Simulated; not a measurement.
# Zn3GeO: under pressure, part 3 of 4

This session takes Zn3GeO and sets out to follow cell and modes under pressure.

DFT PBEsol, scalar-relativistic, plane waves, PAW. This is a trial structure built by rule; it need not be a known or stable form of this composition.

**8. The cell under 6 GPa**

What is minimised here is the enthalpy; the energy can go up as the cell is squeezed.

Input file input.yaml:

```yaml
crystal:
  lattice:
    - [4.1277488203, 0.0, 0.0]
    - [0.0, 4.1277488203, 0.0]
    - [0.0, 0.0, 4.1277488203]
  atoms:
    - { symbol: Zn, position: [0.5, 0.5, 0.0] }
    - { symbol: Zn, position: [0.0, 0.5, 0.5] }
    - { symbol: Zn, position: [0.5, 0.0, 0.5] }
    - { symbol: Ge, position: [0.0, 0.0, 0.0] }
    - { symbol: O, position: [0.5, 0.5, 0.5] }
basis:
  ecutwfc: 420
kpoints:
  mp_grid: { grid: [10, 10, 10] }
hamiltonian:
  xc: pbesol
scf:
  occupations: { method: fermi_dirac, width: 0.15 }
output:
  forces: true
  stress: true
  eigenvalues: true
relax:
  adjacent_minimum: "off"
  f_tol: 0.001
  max_steps: 60
  cell: { stress_tol: 0.02, p_target: 6.0 }
```

Command:

```console
$ dft run input.yaml --threads 1 --pin off --max-ram 3072MiB --backend cpu --events-out ev --progress --plain --runs-dir out
```

The program printed:

```text
Warning: RAYON_NUM_THREADS=1 ignored (pool sized by the plan → 1); use --threads N
band count auto-derived: 35 (N_el = 56.0; filled up to band 28; 34 by the electrons, moments and atoms)
Engine: dft, aarch64-unknown-linux-gnu
Pseudopotentials: kind: paw
Pseudopotential: Zn, paw, valence charge 12, recommended cutoff 420 eV (normal), Zn.paw
Pseudopotential: Ge, paw, valence charge 14, recommended cutoff 420 eV (normal), Ge.paw
Pseudopotential: O, paw, valence charge 6, recommended cutoff 420 eV (normal), O.paw
Functional definition: PBEsol
  exchange = pbesol_x
  correlation = pbesol_c
Crystal: 5 atoms, lattice volume = 70.330 Å³
Basis set: ecut = 420 eV, 1357 PW (Γ), exchange–correlation on 60×60×60 points (8 copies of the dense FFT grid, shifted against one another)
Bands: 35, of which v1, the nominal top of the filled ones, is band 28 counted from 1 (27 counted from 0)
Symmetry: 48 space group operations
Space group: Pm-3m (ITA 221), of the structure as read, at distance tolerance 4.1e-5 Å
k-points: 56 of 1000
Non-local potential: Zn, projectors of the file, l = 0: 2, l = 1: 2, l = 2: 3, l = 3: 1
Non-local potential: Ge, projectors of the file, l = 0: 2, l = 1: 2, l = 2: 3, l = 3: 1
Non-local potential: O, projectors of the file, l = 0: 2, l = 1: 2, l = 2: 1
PAW form: soft (Blöchl's): semilocal exchange-correlation on the pseudo side does not see the compensation charge
PAW frozen core: Zn, regenerated for the run's functional, and the local potential with it (the file was generated under x = pbe(κ = 0.804, μ = 0.2195149727645171), c = pbe(β = 0.06672455060314922))
PAW frozen core: Ge, regenerated for the run's functional, and the local potential with it (the file was generated under x = pbe(κ = 0.804, μ = 0.2195149727645171), c = pbe(β = 0.06672455060314922))
PAW frozen core: O, regenerated for the run's functional, and the local potential with it (the file was generated under x = pbe(κ = 0.804, μ = 0.2195149727645171), c = pbe(β = 0.06672455060314922))
PAW one-centre angular grid: Zn, 590 points (default); XC on 64 Gauss nodes
PAW one-centre angular grid: Ge, 590 points (default); XC on 64 Gauss nodes
PAW one-centre angular grid: O, 110 points (default); XC on 64 Gauss nodes
Initial density: superposition of atomic densities (neutral atoms: chi_scale 0, normalization atom), corrected by the library's trained network
Initial wavefunctions: pseudopotential atomic-orbital guess
Functional: x = pbesol(κ = 0.804, μ = 0.12345679012345678), c = pbesol(β = 0.046)
SCF iter   1: F=—  HF=-14655.090019 eV  |F-HF|=—  |Δ(HF+E_count)|=         —  Δρ=7.63e-3  dr2=3.78e-2  ethr=1.77e-3  ⟨swp⟩=6.5  Hψ=8719  notcnv=0
preconditioner: auto → Kerker (q_TF=auto, 2.627 Å⁻¹)  [metal: Δε(μ)=0.056 eV  Ē_g=14.462 eV  σ=0.150 eV  W_gap=0.09  n_scr=18 (ndim 8)  ℏωp=33.1 eV  f_vac=0.000  D(μ)=1.65/eV (n_scr^D=6)]
SCF iter   2: F=—  HF=-14655.082248 eV  |F-HF|=—  |Δ(HF+E_count)|=   7.77e-3  Δρ=3.02e-3  dr2=7.00e-3  ethr=6.75e-5  ⟨swp⟩=2.5  Hψ=3597  notcnv=0
SCF iter   3: F=—  HF=-14655.080979 eV  |F-HF|=—  |Δ(HF+E_count)|=   1.27e-3  Δρ=1.33e-3  dr2=1.69e-3  ethr=1.25e-5  ⟨swp⟩=2.0  Hψ=2973  notcnv=0
SCF iter   4: F=—  HF=-14655.080571 eV  |F-HF|=—  |Δ(HF+E_count)|=   4.07e-4  Δρ=5.86e-4  dr2=2.49e-4  ethr=3.01e-6  ⟨swp⟩=2.0  Hψ=2865  notcnv=0
SCF iter   5: F=—  HF=-14655.080514 eV  |F-HF|=—  |Δ(HF+E_count)|=   5.68e-5  Δρ=1.42e-4  dr2=1.46e-5  ethr=4.45e-7  ⟨swp⟩=2.3  Hψ=3051  notcnv=0
SCF iter   6: F=—  HF=-14655.080487 eV  |F-HF|=—  |Δ(HF+E_count)|=   2.74e-5  Δρ=4.26e-5  dr2=1.30e-6  ethr=2.61e-8  ⟨swp⟩=2.3  Hψ=3430  notcnv=0
SCF iter   7: F=—  HF=-14655.080486 eV  |F-HF|=—  |Δ(HF+E_count)|=   5.14e-7  Δρ=2.13e-5  dr2=2.94e-7  ethr=2.33e-9  ⟨swp⟩=2.0  Hψ=3537  notcnv=0
SCF iter   8: F=-14655.080486 eV  HF=-14655.080486 eV  |F-HF|=4.70e-8  |Δ(HF+E_count)|=   8.36e-8  Δρ=7.72e-6  dr2=2.81e-8  ethr=1.79e-10  ⟨swp⟩=5.2  Hψ=7671  notcnv=0
SCF 1 converged in 8 iterations: F = -14655.080486 eV  dr2 = 2.81e-8
relax step   1: F+E_penalty+E_count = -14655.08048623 eV  Δ(F+E_penalty+E_count) = +0.000e0 eV  max|allowed force component| = 2.695e-29 eV/Å  Δτ_max = 0.0000 Å  P = +1.989 GPa  Ω = 70.330 Å³  (8 SCF iters, dr2 threshold 1.00e-7 eV, accepted)
Crystal: 5 atoms, lattice volume = 68.435 Å³
Initial density: handed on by an earlier stage of this run
Initial wavefunctions: those handed on with the density
iter 1 solved again at ethr=1.05e-5 eV; its pass at ethr=3.10e-3 eV (dr2=5.90e-3 eV) is discarded
SCF iter   1: F=—  HF=-14655.044827 eV  |F-HF|=—  |Δ(HF+E_count)|=         —  Δρ=1.66e-3  dr2=5.83e-3  ethr=1.05e-5  ⟨swp⟩=1.3  Hψ=9184  notcnv=0
preconditioner: auto → Kerker (q_TF=auto, 2.639 Å⁻¹)  [metal: Δε(μ)=0.080 eV  Ē_g=14.681 eV  σ=0.150 eV  W_gap=0.13  n_scr=18 (ndim 8)  ℏωp=33.6 eV  f_vac=0.000  D(μ)=1.56/eV (n_scr^D=6)]
SCF iter   2: F=—  HF=-14655.043921 eV  |F-HF|=—  |Δ(HF+E_count)|=   9.05e-4  Δρ=1.13e-3  dr2=2.30e-3  ethr=1.04e-5  ⟨swp⟩=1.1  Hψ=1966  notcnv=0
SCF iter   3: F=—  HF=-14655.043284 eV  |F-HF|=—  |Δ(HF+E_count)|=   6.37e-4  Δρ=7.12e-4  dr2=4.77e-4  ethr=4.10e-6  ⟨swp⟩=2.1  Hψ=3288  notcnv=0
SCF iter   4: F=—  HF=-14655.043141 eV  |F-HF|=—  |Δ(HF+E_count)|=   1.43e-4  Δρ=2.07e-4  dr2=2.11e-5  ethr=8.52e-7  ⟨swp⟩=2.1  Hψ=3332  notcnv=0
SCF iter   5: F=—  HF=-14655.043145 eV  |F-HF|=—  |Δ(HF+E_count)|=   4.02e-6  Δρ=1.17e-4  dr2=6.95e-6  ethr=3.77e-8  ⟨swp⟩=2.0  Hψ=3133  notcnv=0
SCF iter   6: F=—  HF=-14655.043141 eV  |F-HF|=—  |Δ(HF+E_count)|=   3.78e-6  Δρ=3.85e-5  dr2=1.15e-6  ethr=1.24e-8  ⟨swp⟩=2.0  Hψ=3248  notcnv=0
SCF iter   7: F=-14655.043141 eV  HF=-14655.043141 eV  |F-HF|=2.70e-8  |Δ(HF+E_count)|=   2.45e-7  Δρ=9.52e-6  dr2=6.13e-8  ethr=8.93e-10  ⟨swp⟩=5.3  Hψ=8517  notcnv=0
SCF 2 converged in 7 iterations: F = -14655.043141 eV  dr2 = 6.13e-8
relax step   2: F+E_penalty+E_count = -14655.04314054 eV  Δ(F+E_penalty+E_count) = +3.735e-2 eV  max|allowed force component| = 5.154e-30 eV/Å  Δτ_max = 0.0000 Å  P = +5.067 GPa  Ω = 68.435 Å³  energy of the carried Pulay correction = +3.922e-3 eV  (7 SCF iters, dr2 threshold 5.00e-7 eV, accepted)
Crystal: 5 atoms, lattice volume = 67.881 Å³
iter 1 solved again at ethr=9.11e-7 eV; its pass at ethr=3.10e-3 eV (dr2=5.10e-4 eV) is discarded
SCF iter   1: F=—  HF=-14655.025233 eV  |F-HF|=—  |Δ(HF+E_count)|=         —  Δρ=4.95e-4  dr2=5.04e-4  ethr=9.11e-7  ⟨swp⟩=2.0  Hψ=8903  notcnv=0
preconditioner: auto → Kerker (q_TF=auto, 2.642 Å⁻¹)  [metal: Δε(μ)=0.026 eV  Ē_g=14.735 eV  σ=0.150 eV  W_gap=0.04  n_scr=18 (ndim 8)  ℏωp=33.7 eV  f_vac=0.000  D(μ)=1.55/eV (n_scr^D=6)]
SCF iter   2: F=—  HF=-14655.025155 eV  |F-HF|=—  |Δ(HF+E_count)|=   7.82e-5  Δρ=3.36e-4  dr2=2.04e-4  ethr=9.00e-7  ⟨swp⟩=1.1  Hψ=1965  notcnv=0
SCF iter   3: F=—  HF=-14655.025085 eV  |F-HF|=—  |Δ(HF+E_count)|=   6.94e-5  Δρ=2.04e-4  dr2=3.64e-5  ethr=3.65e-7  ⟨swp⟩=2.1  Hψ=3290  notcnv=0
SCF iter   4: F=—  HF=-14655.025074 eV  |F-HF|=—  |Δ(HF+E_count)|=   1.15e-5  Δρ=6.39e-5  dr2=1.95e-6  ethr=6.50e-8  ⟨swp⟩=2.0  Hψ=3513  notcnv=0
SCF iter   5: F=—  HF=-14655.025074 eV  |F-HF|=—  |Δ(HF+E_count)|=   3.92e-7  Δρ=3.53e-5  dr2=6.55e-7  ethr=8.93e-10  ⟨swp⟩=6.4  Hψ=9194  notcnv=0
SCF iter   6: F=-14655.025074 eV  HF=-14655.025074 eV  |F-HF|=7.58e-8  |Δ(HF+E_count)|=   3.10e-7  Δρ=1.12e-5  dr2=9.56e-8  ethr=8.93e-10  ⟨swp⟩=5.4  Hψ=8427  notcnv=0
SCF 3 converged in 6 iterations: F = -14655.025074 eV  dr2 = 9.56e-8
relax step   3: F+E_penalty+E_count = -14655.02507371 eV  Δ(F+E_penalty+E_count) = +1.807e-2 eV  max|allowed force component| = 7.297e-30 eV/Å  Δτ_max = 0.0000 Å  P = +6.059 GPa  Ω = 67.881 Å³  energy of the carried Pulay correction = +5.090e-3 eV  (6 SCF iters, dr2 threshold 5.00e-7 eV, accepted)
Crystal: 5 atoms, lattice volume = 67.914 Å³
iter 1 solved again at ethr=2.88e-9 eV; its pass at ethr=3.10e-3 eV (dr2=1.61e-6 eV) is discarded
SCF iter   1: F=—  HF=-14655.026241 eV  |F-HF|=—  |Δ(HF+E_count)|=         —  Δρ=3.06e-5  dr2=1.60e-6  ethr=2.88e-9  ⟨swp⟩=2.0  Hψ=8814  notcnv=0
preconditioner: auto → Kerker (q_TF=auto, 2.642 Å⁻¹)  [metal: Δε(μ)=0.024 eV  Ē_g=14.735 eV  σ=0.150 eV  W_gap=0.04  n_scr=18 (ndim 8)  ℏωp=33.7 eV  f_vac=0.000  D(μ)=1.56/eV (n_scr^D=6)]
SCF iter   2: F=—  HF=-14655.026229 eV  |F-HF|=—  |Δ(HF+E_count)|=   1.15e-5  Δρ=1.82e-5  dr2=6.13e-7  ethr=2.86e-9  ⟨swp⟩=1.2  Hψ=1999  notcnv=0
SCF iter   3: F=—  HF=-14655.026229 eV  |F-HF|=—  |Δ(HF+E_count)|=   1.20e-7  Δρ=1.56e-5  dr2=1.50e-7  ethr=1.10e-9  ⟨swp⟩=2.0  Hψ=3146  notcnv=0
SCF iter   4: F=-14655.026229 eV  HF=-14655.026229 eV  |F-HF|=8.62e-10  |Δ(HF+E_count)|=   8.46e-8  Δρ=3.30e-6  dr2=5.27e-9  ethr=1.54e-11  ⟨swp⟩=3.5  Hψ=8898  notcnv=0
SCF 4 converged in 4 iterations: F = -14655.026229 eV  dr2 = 5.27e-9
relax step   4: F+E_penalty+E_count = -14655.02622902 eV  Δ(F+E_penalty+E_count) = -1.155e-3 eV  max|allowed force component| = 6.337e-29 eV/Å  Δτ_max = 0.0000 Å  P = +5.999 GPa  Ω = 67.914 Å³  energy of the carried Pulay correction = +5.021e-3 eV  (4 SCF iters, dr2 threshold 8.60e-9 eV, accepted)
Initial wavefunctions: pseudopotential atomic-orbital guess (no wavefunctions were taken with the density)
iter 1 solved again at ethr=7.38e-8 eV; its pass at ethr=3.10e-3 eV (dr2=4.13e-5 eV) is discarded
SCF iter   1: F=—  HF=-14655.021821 eV  |F-HF|=—  |Δ(HF+E_count)|=         —  Δρ=1.74e-4  dr2=3.57e-6  ethr=7.38e-8  ⟨swp⟩=2.5  Hψ=12694  notcnv=0
SCF iter   2: F=—  HF=-14655.021811 eV  |F-HF|=—  |Δ(HF+E_count)|=   9.88e-6  Δρ=1.32e-4  dr2=4.80e-6  ethr=6.37e-9  ⟨swp⟩=2.0  Hψ=3267  notcnv=0
SCF iter   3: F=—  HF=-14655.021812 eV  |F-HF|=—  |Δ(HF+E_count)|=   1.55e-7  Δρ=4.56e-5  dr2=3.88e-7  ethr=6.37e-9  ⟨swp⟩=2.0  Hψ=2905  notcnv=0
SCF iter   4: F=—  HF=-14655.021811 eV  |F-HF|=—  |Δ(HF+E_count)|=   2.53e-7  Δρ=9.39e-6  dr2=4.69e-8  ethr=6.94e-10  ⟨swp⟩=2.0  Hψ=3199  notcnv=0
SCF iter   5: F=—  HF=-14655.021811 eV  |F-HF|=—  |Δ(HF+E_count)|=   8.55e-9  Δρ=4.34e-6  dr2=5.24e-9  ethr=8.38e-11  ⟨swp⟩=2.0  Hψ=3470  notcnv=0
SCF iter   6: F=—  HF=-14655.021811 eV  |F-HF|=—  |Δ(HF+E_count)|=   1.00e-8  Δρ=1.26e-6  dr2=6.73e-10  ethr=9.36e-12  ⟨swp⟩=2.0  Hψ=3078  notcnv=0
SCF iter   7: F=—  HF=-14655.021811 eV  |F-HF|=—  |Δ(HF+E_count)|=  1.55e-10  Δρ=1.49e-7  dr2=1.32e-11  ethr=1.20e-12  ⟨swp⟩=2.3  Hψ=3144  notcnv=0
SCF iter   8: F=—  HF=-14655.021811 eV  |F-HF|=—  |Δ(HF+E_count)|=    0.00e0  Δρ=9.65e-8  dr2=6.12e-12  ethr=1.00e-12  ⟨swp⟩=5.2  Hψ=8568  notcnv=0
SCF iter   9: F=-14655.021811 eV  HF=-14655.021811 eV  |F-HF|=3.64e-12  |Δ(HF+E_count)|=  9.09e-12  Δρ=2.67e-8  dr2=6.53e-13  ethr=1.00e-12  ⟨swp⟩=5.0  Hψ=7966  notcnv=0
SCF 5 converged in 9 iterations: F = -14655.021811 eV  dr2 = 6.53e-13
relax step   5: F+E_penalty+E_count = -14655.02181128 eV  Δ(F+E_penalty+E_count) = +4.418e-3 eV  max|allowed force component| = 3.860e-29 eV/Å  Δτ_max = 0.0000 Å  P = +5.922 GPa  Ω = 67.914 Å³  stress off target by 7.76e-2 GPa  SCF on the basis re-selected at this cell (its energy is not comparable with the rows above)  (9 SCF iters)
basis re-selected at this cell: Δ(F+E_penalty+E_count) = +4.418e-3 eV, ΔP = -0.076 GPa vs the last step (what re-selecting the basis moved, of the pressure what is left beyond the Pulay correction that the steps carried, after the strain that the cell walked since its last selection, with what the two solves' SCF thresholds leave and, on support functions, any second-order correction that the steps lacked; it is no measure of the basis error at this ecutwfc). This SCF's stress stands 7.76e-2 GPa from its target on what of the cell is left free (relax.cell.stress_tol is 2.00e-2 GPa) and its largest allowed force component is 3.86e-29 eV/Å (relax.f_tol is 1.00e-3 eV/Å): not within both, so this SCF does not close the relaxation
Crystal: 5 atoms, lattice volume = 67.871 Å³
iter 1 solved again at ethr=5.33e-9 eV; its pass at ethr=3.10e-3 eV (dr2=2.99e-6 eV) is discarded
SCF iter   1: F=—  HF=-14655.020341 eV  |F-HF|=—  |Δ(HF+E_count)|=         —  Δρ=3.81e-5  dr2=2.96e-6  ethr=5.33e-9  ⟨swp⟩=2.0  Hψ=8739  notcnv=0
preconditioner: auto → Kerker (q_TF=auto, 2.642 Å⁻¹)  [metal: Δε(μ)=0.020 eV  Ē_g=14.738 eV  σ=0.150 eV  W_gap=0.03  n_scr=18 (ndim 8)  ℏωp=33.7 eV  f_vac=0.000  D(μ)=1.56/eV (n_scr^D=6)]
SCF iter   2: F=—  HF=-14655.020330 eV  |F-HF|=—  |Δ(HF+E_count)|=   1.11e-5  Δρ=2.57e-5  dr2=1.20e-6  ethr=5.29e-9  ⟨swp⟩=1.1  Hψ=1967  notcnv=0
SCF iter   3: F=—  HF=-14655.020330 eV  |F-HF|=—  |Δ(HF+E_count)|=   3.34e-7  Δρ=1.57e-5  dr2=2.20e-7  ethr=2.14e-9  ⟨swp⟩=2.1  Hψ=3288  notcnv=0
SCF iter   4: F=-14655.020330 eV  HF=-14655.020330 eV  |F-HF|=2.71e-9  |Δ(HF+E_count)|=   7.11e-8  Δρ=4.83e-6  dr2=1.14e-8  ethr=2.69e-11  ⟨swp⟩=3.0  Hψ=8565  notcnv=0
SCF 6 converged in 4 iterations: F = -14655.020330 eV  dr2 = 1.14e-8
relax step   6: F+E_penalty+E_count = -14655.02032963 eV  Δ(F+E_penalty+E_count) = +1.482e-3 eV  max|allowed force component| = 4.107e-29 eV/Å  Δτ_max = 0.0000 Å  P = +5.999 GPa  Ω = 67.871 Å³  energy of the carried Pulay correction = +8.992e-5 eV  (4 SCF iters, dr2 threshold 1.51e-8 eV, accepted)
iter 1 solved again at ethr=6.84e-8 eV; its pass at ethr=3.10e-3 eV (dr2=3.83e-5 eV) is discarded
SCF iter   1: F=—  HF=-14655.020328 eV  |F-HF|=—  |Δ(HF+E_count)|=         —  Δρ=4.71e-6  dr2=1.04e-8  ethr=6.84e-8  ⟨swp⟩=2.6  Hψ=12723  notcnv=0
SCF iter   2: F=—  HF=-14655.020317 eV  |F-HF|=—  |Δ(HF+E_count)|=   1.04e-5  Δρ=2.97e-6  dr2=5.34e-9  ethr=1.86e-11  ⟨swp⟩=2.8  Hψ=3948  notcnv=0
SCF iter   3: F=—  HF=-14655.020317 eV  |F-HF|=—  |Δ(HF+E_count)|=  1.07e-10  Δρ=1.89e-6  dr2=2.36e-9  ethr=9.54e-12  ⟨swp⟩=2.6  Hψ=3177  notcnv=0
SCF iter   4: F=—  HF=-14655.020317 eV  |F-HF|=—  |Δ(HF+E_count)|=  6.24e-10  Δρ=5.26e-7  dr2=1.40e-10  ethr=4.21e-12  ⟨swp⟩=2.0  Hψ=3094  notcnv=0
SCF iter   5: F=—  HF=-14655.020317 eV  |F-HF|=—  |Δ(HF+E_count)|=  2.91e-11  Δρ=1.89e-7  dr2=2.57e-11  ethr=1.00e-12  ⟨swp⟩=1.8  Hψ=2716  notcnv=0
SCF iter   6: F=—  HF=-14655.020317 eV  |F-HF|=—  |Δ(HF+E_count)|=  3.64e-12  Δρ=2.07e-7  dr2=3.46e-11  ethr=1.00e-12  ⟨swp⟩=5.2  Hψ=8406  notcnv=0
SCF iter   7: F=-14655.020317 eV  HF=-14655.020317 eV  |F-HF|=0.00e0  |Δ(HF+E_count)|=  1.09e-11  Δρ=4.09e-8  dr2=1.60e-12  ethr=1.00e-12  ⟨swp⟩=4.1  Hψ=8474  notcnv=0
SCF 7 converged in 7 iterations: F = -14655.020317 eV  dr2 = 1.60e-12
relax step   7: F+E_penalty+E_count = -14655.02031724 eV  Δ(F+E_penalty+E_count) = +1.239e-5 eV  max|allowed force component| = 3.355e-29 eV/Å  Δτ_max = 0.0000 Å  P = +5.998 GPa  Ω = 67.871 Å³  stress off target by 2.21e-3 GPa  SCF on the basis re-selected at this cell (its energy is not comparable with the rows above)  (7 SCF iters)
basis re-selected at this cell: Δ(F+E_penalty+E_count) = +1.239e-5 eV, ΔP = -0.001 GPa vs the last step (what re-selecting the basis moved, of the pressure what is left beyond the Pulay correction that the steps carried, after the strain that the cell walked since its last selection, with what the two solves' SCF thresholds leave and, on support functions, any second-order correction that the steps lacked; it is no measure of the basis error at this ecutwfc). This SCF's stress stands 2.21e-3 GPa from its target on what of the cell is left free (relax.cell.stress_tol is 2.00e-2 GPa) and its largest allowed force component is 3.36e-29 eV/Å (relax.f_tol is 1.00e-3 eV/Å): within both
SCF converged after 7 iterations
Free energy (F): -14655.020317 eV
Harris-Foulkes:  -14655.020317 eV  (|F-HF|=0.00e0)
Internal energy: -14654.907903 eV  (E = F + TS)
E sigma→0 (E₀):  -14654.964110 eV
Entropy (-TS):   -0.112414 eV (-22.483 meV/atom)
Fermi energy:    11.642936 eV
--- Per-component energies (eV) ---
  E_band       = 68.179940
  E_kinetic    = 683.301506
  E_local      = -6999.239264  (includes V_loc(G=0)·N_el)
  E_nonlocal   = 2319.505820
  E_hartree    = 2962.424565
  E_xc         = -555.196264
  E_vxc        = -316.345538  (∫ρ·V_xc dr)
  E_paw        = -7508.024886  (= ΣΔE_a)
  E_vpaw       = -1543.893173  (= ΣTr[D̂ρ^β])
  E_aug_tail   = 0.001403  (compensation charges beyond the density's cutoff)
  E_ewald      = -5561.026072
  E_core_change = 3.345289  (= ΣΔE_core)
  E_smearing   = -0.112414  (= −TS)
  E_closure    = -0.000000  (closes the sum)
  Σ components = -14655.020317   (vs F -14655.020317, Δ=0.00e0)
--- Forces (eV/Å), atoms counted from 1 ---
  atom   1  Zn    -0.00000000    -0.00000000     0.00000000
  atom   2  Zn     0.00000000    -0.00000000     0.00000000
  atom   3  Zn    -0.00000000     0.00000000     0.00000000
  atom   4  Ge     0.00000000    -0.00000000    -0.00000000
  atom   5  O     -0.00000000     0.00000000     0.00000000
  max |Σ_I F_I| component: 8.97e-29 eV/Å
--- Stress (GPa, compression-positive) ---
        5.997791       0.000000      -0.000000
        0.000000       5.997791      -0.000000
       -0.000000      -0.000000       5.997791
  P = ⅓ Tr σ = 5.9978 GPa (59.978 kbar)
--- Band table (eV; the first three rows and the last of 56) ---
  k-point 0: bands = ["-12.5027", "-12.5027", "-12.5027", "-12.5019", "-12.5019", "-9.3248", "0.8717", "3.5390", "3.5390", "3.5390", "3.6796", "3.6796", "4.1380", "4.1380", "4.1380", "4.2775", "4.2775", "4.4445", "4.5489", "4.5489", "4.5489", "4.6189", "4.6189", "4.6189", "5.2683", "10.9808", "10.9808", "10.9808", "11.6407", "11.6942", "11.6942", "18.6783", "18.6783", "18.6783", "20.6126"]
  k-point 1: bands = ["-12.5028", "-12.5028", "-12.5026", "-12.5018", "-12.5013", "-9.3095", "0.9168", "3.5277", "3.5277", "3.5454", "3.6730", "3.6999", "3.8927", "4.1012", "4.1012", "4.1318", "4.2780", "4.3446", "4.3446", "4.4329", "4.5489", "4.6091", "4.8938", "4.8938", "5.5864", "9.8712", "11.0238", "11.0238", "11.7604", "11.8588", "12.9566", "18.0144", "18.1614", "18.1614", "20.2268"]
  k-point 2: bands = ["-12.5030", "-12.5030", "-12.5026", "-12.5017", "-12.5000", "-9.2693", "1.0323", "3.3046", "3.4937", "3.4937", "3.5628", "3.6763", "3.7566", "3.9806", "3.9806", "4.1150", "4.2395", "4.2395", "4.2791", "4.3992", "4.5313", "4.5490", "5.2141", "5.2141", "6.0261", "8.7090", "11.1411", "11.1411", "11.9604", "12.3803", "14.6776", "16.8137", "17.2105", "17.2105", "19.6018"]
  k-point 55: bands = ["-12.5061", "-12.5061", "-12.5061", "-12.4935", "-12.4935", "-8.8449", "1.8087", "1.8087", "1.8087", "2.4044", "3.9000", "3.9000", "3.9000", "4.0204", "4.0204", "4.0204", "4.2220", "4.2220", "4.4730", "4.4730", "4.4730", "5.9692", "6.4419", "6.4419", "6.4419", "7.4753", "7.4753", "7.4753", "13.4239", "13.4239", "13.4239", "15.6920", "21.3673", "21.3673", "21.3673"]
--- Relaxed structure (5 steps of the walk, 5 accepted, 2 SCFs on fresh bases) ---
  F+E_penalty+E_count = -14655.02031724 eV   max|allowed force component| = 3.355e-29 eV/Å   (the final SCF, on the basis selected at the relaxed cell)
  cell:  # Å, volume = 67.8713 Å³
    - [4.079078360491507, -1.925929944387236e-34, -2.5679065925163143e-34]
    - [-1.925929944387236e-34, 4.079078360491507, 0.0]
    - [-2.5679065925163143e-34, 0.0, 4.079078360491507]
  atoms:
    - { symbol: Zn, position: [0.49999999999999994, 0.49999999999999994, 1.4580662095640795e-37] }
    - { symbol: Zn, position: [-1.6038728304359426e-36, 0.49999999999999994, 0.49999999999999994] }
    - { symbol: Zn, position: [0.49999999999999994, -1.974464662423521e-38, 0.49999999999999994] }
    - { symbol: Ge, position: [2.7703257978738567e-36, 1.4732543996352098e-37, -2.1870993145030014e-37] }
    - { symbol: O, position: [0.49999999999999994, 0.49999999999999994, 0.49999999999999994] }
```

Run time: 54 s. Hardware: 1 thread of Arm Neoverse V2, shared host; peak memory 0.42 GiB.

The steps of the relaxation:

| step | E - E(step 1) (eV/cell) | largest force component (eV/Å) | pressure (GPa) | volume (Å³) |
| --- | --- | --- | --- | --- |
| 1 | 0.0000 | 0.0000 | 1.99 | 70.33 |
| 2 | 0.0373 | 0.0000 | 5.07 | 68.44 |
| 3 | 0.0554 | 0.0000 | 6.06 | 67.88 |
| 4 | 0.0543 | 0.0000 | 6.00 | 67.91 |
| 5 | 0.0587 | 0.0000 | 5.92 | 67.91 |
| 6 | 0.0602 | 0.0000 | 6.00 | 67.87 |
| 7 | 0.0602 | 0.0000 | 6.00 | 67.87 |

Step 1 is the start. Steps 5, 7 each repeat the geometry before them on a plane-wave basis chosen anew, so the energy can jump there without any move.

«Before» is this run's own start.

|  | before | after | change |
| --- | --- | --- | --- |
| a (Å) | 4.128 | 4.079 | -1.2 % |
| b (Å) | 4.128 | 4.079 | -1.2 % |
| c (Å) | 4.128 | 4.079 | -1.2 % |
| volume (Å³/atom) | 14.07 | 13.57 | -3.5 % |
| shortest distance (Å) | 2.064 | 2.040 | -1.2 % |
| space group (0.01 Å) | Pm-3m | Pm-3m | same |

The run keeps the 48 symmetry operations of the start, so it could not have lowered the symmetry.

[end of part 3 of 4]
